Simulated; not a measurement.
# CHNO5S2: geometry at several levels, part 2 of 2

The task, for CHNO5S2: geometry at several levels.

Gaussian bases.

## Step 5: Relaxation, LDA/def2-SVP

input.yaml reads:

```yaml
crystal:
  periodic: [false, false, false]
  atoms:
    - { symbol: "N", position_ang: [1.31314604, -1.79287813, 1.31347401] }
    - { symbol: C, position_ang: [0.85625706, -1.90145744, 0.19411428] }
    - { symbol: O, position_ang: [0.49752879, -2.09018236, -0.92364695] }
    - { symbol: O, position_ang: [0.3039086, 0.63294971, 2.5198] }
    - { symbol: S, position_ang: [-0.88666909, 1.06025832, 1.7299885] }
    - { symbol: O, position_ang: [-1.76711281, -0.00995395, 1.20367448] }
    - { symbol: O, position_ang: [0.4413951, 1.121457, -0.64981862] }
    - { symbol: S, position_ang: [-0.16269163, 0.45799211, -1.84931461] }
    - { symbol: O, position_ang: [0.57969849, 0.59275662, -3.12011015] }
    - { symbol: H, position_ang: [1.05498945, -1.09723187, 2.02847904] }
basis:
  gaussian: { orbitals: def2-SVP }
hamiltonian:
  xc: lda
relax:
  f_tol: 0.002
  max_steps: 150
```

On the command line:

```console
> dft run input.yaml --threads 4 --pin off --max-ram 10240MiB --backend cpu --events-out ev --progress --plain --runs-dir out
```

Log (excerpt; [...] marks lines left out):

```text
Warning: RAYON_NUM_THREADS=4 ignored (pool sized by the plan → 4); use --threads N
[...]
Functional definition: SPW92
[...]
1513 factors; their error is unknown
[...]
mean field -34262.73134453 eV, -1259.1321527979 hartree, gradient 6.2e-5 eV, S^2 0.000000; 0 other end points of the search recorded, 0 dependent functions left out
[...]
reference -34262.73136726 eV, -1259.1321536333 hartree; 43, 43 occupied and 96, 96 virtual orbitals, 1513 factors
[...]
Atom 5 at    -1.685073    -0.058103     1.102428 Å, force    -0.000388    -0.000036     0.000096 eV/Å
Atom 6 at     0.507532     0.976926    -0.493813 Å, force    -0.000663    -0.000408     0.000041 eV/Å
Atom 7 at    -0.176460     0.363702    -1.676103 Å, force     0.000921     0.000892     0.001354 eV/Å
Atom 8 at     0.528696     0.523152    -2.949011 Å, force    -0.000122    -0.000319    -0.001298 eV/Å
Atom 9 at     0.987839    -0.961327     1.998811 Å, force     0.000139     0.000139     0.000266 eV/Å
Dipole moment:    -0.388178     0.367129     0.214031 e Å
```

It took 17 s on 4 threads of Intel Xeon Platinum 8488C (Sapphire Rapids), shared host; peak memory 0.21 GiB.

The steps of the relaxation:

```
step  E - E(step 1) (eV)  largest force component (eV/Å)
   1              0.0000                          0.7539
   2             -0.0907                          0.7809
   3             -0.1084                          0.7050
   4             -0.1235                          0.5113
   5             -0.1276                          0.3157
   6             -0.1307                          0.1743
   7             -0.1311                          0.1481
   8             -0.1320                          0.0832
   9             -0.1327                          0.0771
  10             -0.1329                          0.0574
  11             -0.1331                          0.0227
  12             -0.1332                          0.0262
  13             -0.1332                          0.0225
  14             -0.1333                          0.0157
  15             -0.1333                          0.0093
  16             -0.1333                          0.0052
  17             -0.1333                          0.0030
  18             -0.1333                          0.0014
```

Step 1 is the start.

Before: Bond lengths: N1–C2 1.214 Å, C2–O3 1.189 Å, O4–S5 1.491 Å, S5–O6 1.482 Å, O7–S8 1.498 Å, S8–O9 1.478 Å, N1–H10 1.030 Å. Angles: N1–C2–O3 174.1°, C2–N1–H10 127.3°, O4–S5–O6 117.1°, O7–S8–O9 116.5°.

After: Bond lengths: N1–C2 1.199 Å, C2–O3 1.188 Å, O4–S5 1.484 Å, S5–O6 1.471 Å, O7–S8 1.497 Å, S8–O9 1.464 Å, N1–H10 1.047 Å. Angles: N1–C2–O3 176.4°, C2–N1–H10 131.0°, O4–S5–O6 116.0°, O7–S8–O9 115.0°.

## Step 6: Relaxation, PBE-D4/def2-SVP

Edit input.yaml of step 5 so:

```diff
@@ -16,3 +16,4 @@
 hamiltonian:
-  xc: lda
+  xc: pbe
+  dispersion: d4
 relax:
```

On the command line:

```console
> dft run input.yaml --threads 4 --pin off --max-ram 10240MiB --backend cpu --events-out ev --progress --plain --runs-dir out
```

Log (excerpt; [...] marks lines left out):

```text
Warning: RAYON_NUM_THREADS=4 ignored (pool sized by the plan → 4); use --threads N
[...]
Functional definition: PBE
[...]
1513 factors; their error is unknown
[...]
mean field -34408.32802777 eV, -1264.4827322183 hartree, gradient 4.8e-5 eV, S^2 0.000000; 0 other end points of the search recorded, 0 dependent functions left out
[...]
reference -34408.32805190 eV, -1264.4827331048 hartree; 43, 43 occupied and 96, 96 virtual orbitals, 1513 factors
[...]
Atom 5 at    -1.765400    -0.006173     1.199199 Å, force    -0.000264    -0.000206     0.000065 eV/Å
Atom 6 at     0.445457     1.124293    -0.653329 Å, force    -0.000323    -0.000333    -0.000847 eV/Å
Atom 7 at    -0.165285     0.458990    -1.848212 Å, force    -0.000368     0.000269     0.001869 eV/Å
Atom 8 at     0.568682     0.594010    -3.124072 Å, force     0.000727     0.000135    -0.001099 eV/Å
Atom 9 at     1.050788    -1.102357     2.031122 Å, force    -0.000190     0.000096    -0.000405 eV/Å
Dipole moment:    -0.447846     0.417987     0.248412 e Å
```

Run time: 16 s. Hardware: 4 threads of Intel Xeon Platinum 8488C (Sapphire Rapids), shared host; peak memory 0.21 GiB.

Relaxation path:

```
step  energy from step 1 (eV)  largest force component (eV/Å)
   1                   0.0000                          0.0233
   2                   0.0000                          0.0206
   3                   0.0000                          0.0201
   4                   0.0000                          0.0178
   5                  -0.0001                          0.0155
   6                  -0.0001                          0.0075
   7                  -0.0001                          0.0087
   8                  -0.0001                          0.0058
   9                  -0.0001                          0.0025
  10                  -0.0001                          0.0025
  11                  -0.0001                          0.0019
```

Step 1 is the start.

Before: Bond lengths: N1–C2 1.214 Å, C2–O3 1.189 Å, O4–S5 1.491 Å, S5–O6 1.482 Å, O7–S8 1.498 Å, S8–O9 1.478 Å, N1–H10 1.030 Å. Angles: N1–C2–O3 174.1°, C2–N1–H10 127.3°, O4–S5–O6 117.1°, O7–S8–O9 116.5°.

After: Bond lengths: N1–C2 1.214 Å, C2–O3 1.189 Å, O4–S5 1.491 Å, S5–O6 1.483 Å, O7–S8 1.498 Å, S8–O9 1.478 Å, N1–H10 1.030 Å. Angles: N1–C2–O3 173.9°, C2–N1–H10 127.0°, O4–S5–O6 117.1°, O7–S8–O9 116.5°.

## Step 7: Geometries side by side

```tsv
level	N1–C2 (Å)	C2–O3 (Å)	O4–S5 (Å)	rotational constants (MHz)	dipole (D)	CPU time
HF/STO-3G	1.2174	1.1967	1.5815	1426.1, 727.47, 553.63	5.09	62 s
HF/6-31G*	1.1913	1.1560	1.4198	1159.6, 695.8, 470.43	2.09	5.4 min
LDA/def2-SVP	1.1994	1.1877	1.4837	1683, 919.87, 703.41	2.76	57 s
PBE-D4/def2-SVP	1.2143	1.1888	1.4909	1467.5, 818.79, 612.53	3.18	54 s
```

Constants are for the commonest isotopes at the equilibrium geometry; times are CPU times of the relaxations.

## Step 8: What came out

This closing draws on all 2 parts.

| quantity | value |
| --- | --- |
| N1–C2 at PBE-D4/def2-SVP | 1.214 Å |
| C2–O3 at PBE-D4/def2-SVP | 1.189 Å |
| O4–S5 at PBE-D4/def2-SVP | 1.491 Å |

The N–C distance spreads over 0.026 Å, from HF/6-31G* (shortest) to HF/STO-3G.
